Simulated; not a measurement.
# C3H5NSn: energies of removing a hydrogen from a Python script

Aim: energies of removing a hydrogen, for C3H5NSn, run from a script. SMILES: C#CN=[CH][SnH3].

Computed with the Python package of the program. Level of theory: B3LYP+D4/def2-TZVP.

## Step 1: Starting point

Bond lengths: C1–C2 1.150 Å, C2–N3 1.382 Å, N3–C4 1.388 Å, C4–Sn5 2.109 Å, C1–H6 1.121 Å, C4–H7 1.046 Å, Sn5–H8 1.730 Å, Sn5–H9 1.814 Å, Sn5–H10 1.741 Å. Angles: C1–C2–N3 178.6°, C2–C1–H6 175.6°, C2–N3–C4 124.3°, N3–C4–Sn5 119.8°, N3–C4–H7 118.9°, Sn5–C4–H7 121.2°, C4–Sn5–H8 112.1°, C4–Sn5–H9 109.5°, C4–Sn5–H10 108.3°, H8–Sn5–H9 109.3°, H8–Sn5–H10 109.5°, H9–Sn5–H10 108.0°.

The script holds or builds the structure itself.

## Step 2: Script

File bde_c3h5nsn.py:

```python
"""X-H bond energies of C3H5NSn without relaxation."""

import dft as az


def energy(molecule, charge=0, unpaired=0):
    calc = molecule.calculation().basis(gaussian="def2-TZVP").functional("b3lyp", dispersion="d4")
    if charge:
        calc = calc.charge(charge)
    if unpaired:
        calc = calc.spin("collinear", total=unpaired)
    return calc.run().report["free_energy_ev"]

def without(molecule, index):
    rest = az.Crystal.molecule()
    for i, site in enumerate(molecule.cartesian_sites):
        if i != index:
            rest = rest.atom(site.symbol, site.position_ang)
    return rest

geometry = (
    az.Crystal.molecule()
    .atom("C", [-2.2778, -0.6156, 0.8178])
    .atom("C", [-1.3364, -1.0958, 0.3649])
    .atom("N", [-0.2103, -1.7009, -0.1602])
    .atom("C", [0.9638, -1.0296, -0.4734])
    .atom("Sn", [1.0536, 1.07, -0.2901])
    .atom("H", [-3.1981, -0.0956, 1.191])
    .atom("H", [1.7707, -1.575, -0.855])
    .atom("H", [-0.1455, 1.8598, -1.2545])
    .atom("H", [0.8253, 1.5356, 1.448])
    .atom("H", [2.6377, 1.596, -0.7857])
)

whole = energy(geometry, 0)
hydrogen = energy(az.Crystal.molecule().atom("H", (0, 0, 0)), 0, 1)
print(f"E(molecule) = {whole:.5f} eV, E(H) = {hydrogen:.5f} eV")
for index in [5, 6, 9]:
    radical = energy(without(geometry, index), 0, 1)
    print(f"H{index}: homolysis {23.060548 * (radical + hydrogen - whole):.1f} kcal/mol")
    anion = energy(without(geometry, index), -1)
    print(f"H{index}: loss of a proton {23.060548 * (anion - whole):.1f} kcal/mol")
```

## Step 3: The input behind the calls

The package turns the script's settings into the engine's input (first run):

```yaml
crystal:
  periodic: [false, false, false]
  atoms:
    - { symbol: C, position_ang: [-2.2778, -0.6156, 0.8178] }
    - { symbol: C, position_ang: [-1.3364, -1.0958, 0.3649] }
    - { symbol: "N", position_ang: [-0.2103, -1.7009, -0.1602] }
    - { symbol: C, position_ang: [0.9638, -1.0296, -0.4734] }
    - { symbol: Sn, position_ang: [1.0536, 1.07, -0.2901] }
    - { symbol: H, position_ang: [-3.1981, -0.0956, 1.191] }
    - { symbol: H, position_ang: [1.7707, -1.575, -0.855] }
    - { symbol: H, position_ang: [-0.1455, 1.8598, -1.2545] }
    - { symbol: H, position_ang: [0.8253, 1.5356, 1.448] }
    - { symbol: H, position_ang: [2.6377, 1.596, -0.7857] }
basis:
  gaussian:
    orbitals: def2-TZVP
hamiltonian:
  xc: b3lyp
  dispersion: d4
```

## Step 4: The run

Command:

```console
> python bde_c3h5nsn.py
```

What it wrote:

```text
E(molecule) = -10513.60827 eV, E(H) = -13.66431 eV
H5: homolysis 135.8 kcal/mol
H5: loss of a proton 374.9 kcal/mol
H6: homolysis 104.5 kcal/mol
H6: loss of a proton 379.7 kcal/mol
H9: homolysis 78.0 kcal/mol
H9: loss of a proton 357.9 kcal/mol
```

It took 2 min on 1 thread of Arm Neoverse V1, shared host; peak memory 0.64 GiB.

## Step 5: What changed from run to run

The engine's inputs for some of the other runs:

Run 3, against run 1:

```diff
@@ -9 +8,0 @@
-    - { symbol: H, position_ang: [-3.1981, -0.0956, 1.191] }
@@ -19,0 +19,3 @@
+magnetization:
+  spin_polarized: true
+  initial_magnetization: 1.0
```

Run 6, against run 1:

```diff
@@ -10 +9,0 @@
-    - { symbol: H, position_ang: [1.7707, -1.575, -0.855] }
@@ -19,0 +19 @@
+total_charge: -1.0
```

Run 8, against run 1:

```diff
@@ -13 +12,0 @@
-    - { symbol: H, position_ang: [2.6377, 1.596, -0.7857] }
@@ -19,0 +19 @@
+total_charge: -1.0
```

## Step 6: What the script built

Run 8 starts from these 9 atoms:

```xyz
9

C    -2.278   -0.616    0.818
C    -1.336   -1.096    0.365
N    -0.210   -1.701   -0.160
C     0.964   -1.030   -0.473
Sn    1.054    1.070   -0.290
H    -3.198   -0.096    1.191
H     1.771   -1.575   -0.855
H    -0.145    1.860   -1.254
H     0.825    1.536    1.448
```

## Step 7: The runs side by side

One row for each of the 8 runs:

```csv
run,system,unpaired or total moment,energy (eV),<S²>,SCF cycles,CPU time (s)
1,C3H5NSn,not set,-10513.6083,0.00,18,7.9
2,H,1,-13.6643,0.75,8,0.06
3,C3H4NSn,1,-10494.0565,0.77,57,43
4,"C3H4NSn, charge -1",not set,-10497.3505,0.00,20,7.2
5,C3H4NSn,1,-10495.4124,0.76,26,17
6,"C3H4NSn, charge -1",not set,-10497.1422,0.00,19,7.5
7,C3H4NSn,1,-10496.5595,0.75,34,23
8,"C3H4NSn, charge -1",not set,-10498.0883,0.00,33,12
```

Totals carry meaning only in balanced differences at one level of theory.

## Step 8: What came out

| quantity | value |
| --- | --- |
| weakest bond to hydrogen among those tried (homolysis) | H9 (counted from 0), 78.0 kcal/mol |
| easiest loss of a proton among those tried | H9, 357.9 kcal/mol |
| runs compared | 8 |

What this shows: The fragments aren't relaxed and zero-point energy is left out, so these aren't bond dissociation enthalpies. Losing a bare proton in the gas phase costs far more than homolysis, as charges must be parted. All 8 runs converged (8 to 57 cycles). What to keep in mind:
- The geometry is a force-field or estimated start, not a minimum of this method, and the basis set is short of its limit. All parts are taken at fixed geometry, without zero-point energy.
- def2 sets replace the cores of elements past krypton by effective core potentials.
- b3lyp holds the VWN-RPA fit, as in Gaussian; the form of ORCA and Turbomole is b3lyp5.
- The spin-orbit lowering of heavy atoms is left out.
- Anions want diffuse functions, which this basis lacks.
